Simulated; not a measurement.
# Gd (Fm-3m): equation of state

An exercise on one series of results from a longer session: the logs are not shown, and one member is left open.

Computed with an electronic-structure code (DFT PBE+U (U_eff = 6 eV on Gd 4f), scalar-relativistic, plane waves, PAW, unless a step's input says otherwise).

These runs use a low cutoff (300 eV) and a coarse mesh on purpose, to show what cheap settings give: their numbers aren't properties of the material.

### The structure to begin with

The structure is trigonal, space group R-3m (No. 166). Conventional cell: a = 3.600 Å, b = 3.600 Å, c = 8.861 Å, α = 90.00°, β = 90.00°, γ = 120.00°. Around Gd (site symmetry -3m) lie 12 Gd at 3.60 to 3.61 Å.

Structure file:

```cif
data_structure
_symmetry_space_group_name_H-M 'P 1'
_symmetry_Int_Tables_number 1
_cell_length_a 6.2622
_cell_length_b 6.2622
_cell_length_c 6.2622
_cell_angle_alpha 33.410
_cell_angle_beta 33.410
_cell_angle_gamma 33.410
_cell_volume 66.30
loop_
_atom_site_label
_atom_site_type_symbol
_atom_site_fract_x
_atom_site_fract_y
_atom_site_fract_z
_atom_site_occupancy
Gd1 Gd 0.00000 0.00000 0.00000 1
Gd2 Gd 0.50000 0.50000 0.50000 1
```

An earlier run at PBE+U (U_eff = 6 eV on Gd 4f) left this cell at 33.152 Å³/atom and -0.04 GPa (6×6×6 mesh). The large moments point both ways and cancel.

Volume factors to run: 0.980, 1.020, 0.960, 1.040.

Set-up of the first run:

input.yaml reads:

```yaml
crystal:
  lattice:
    - [-2.5447946105, -2.5447946105, 5.0733678037]
    - [-5.0733678037, -2.5447946105, 2.5447946105]
    - [-2.5447946105, -5.0733678037, 2.5447946105]
  atoms:
    - { symbol: Gd, position: [0.0, 0.0, 0.0], spin: 8.13 }
    - { symbol: Gd, position: [0.5, 0.5, 0.5], spin: -8.13 }
basis:
  ecutwfc: 300
  ecutrho_ratio: 4
kpoints:
  mp_grid: { grid: [6, 6, 6] }
hamiltonian:
  xc: pbe
  hubbard:
    sites:
      - { species: Gd, l: f, u_eff: 6.0, starting_ns: start.occupation_matrices }
    ns_hold: { iters: 6 }
scf:
  occupations: { method: gaussian, width: 0.05 }
  lower_state_search: "off"
output:
  forces: true
  stress: true
  eigenvalues: true
  populations: true
magnetization:
  spin_polarized: true
relax:
  f_tol: 0.01
  max_steps: 40
  cell: { stress_tol: 0.1, fix: [volume] }
```

The open shells start from the occupation matrices of the run at the neighbouring geometry (file start.occupation_matrices).

Launch:

```sh
> dft run input.yaml --threads 1 --pin off --max-ram 2560MiB --backend cpu --events-out ev --progress --plain --runs-dir out
```

Among the steps run: Volume × 0.980; Volume × 1.020; Volume × 0.960; Volume × 1.040.

One of the session's tables, all rows but one given; the rest of the session is left out.

| volume (Å³/atom) | energy (meV/atom) | pressure (GPa) |
| --- | --- | --- |
| 31.826 | 9.51 | 1.98 |
| 32.489 | ? | ? |
| 33.152 | 0.00 | -0.04 |
| 33.815 | 3.60 | -0.73 |
| 34.479 | 9.02 | -1.48 |

Q: Estimate the row for volume (Å³/atom) = 32.489 from the others.

Worked estimate for «energy (meV/atom)». A straight line through the neighbours (31.826, 9.51) and (33.152, 0.00) gives 9.51 + (0.00 − 9.51) × (32.489 − 31.826) / (33.152 − 31.826) = 4.76; a parabola fitted to 3 rows on both sides gives 1.97.

The run gave: energy (meV/atom): 2.92; pressure (GPa): 0.90. In «energy (meV/atom)» the line misses by +1.84 and the parabola by -0.95.

volume (Å³/atom), energy (meV/atom) and a bar:
```
    31.83        9.5 ##############################
    32.49        2.9 #########
    33.15        0.0 
    33.82        3.6 ###########
    34.48        9.0 ############################
```

Caveats from the session: Warnings in the runs' records: filled band counts differ across k points, cutoff below recommended, stability check not made.

Timing: 5 of the runs behind this (inputs of 2 atoms) took 6.9 to 23 s of wall time each (median 7.1 s), on one thread of Intel Xeon Platinum 8488C (Sapphire Rapids). The hosts were shared, so the times are rough. The program was a development build.
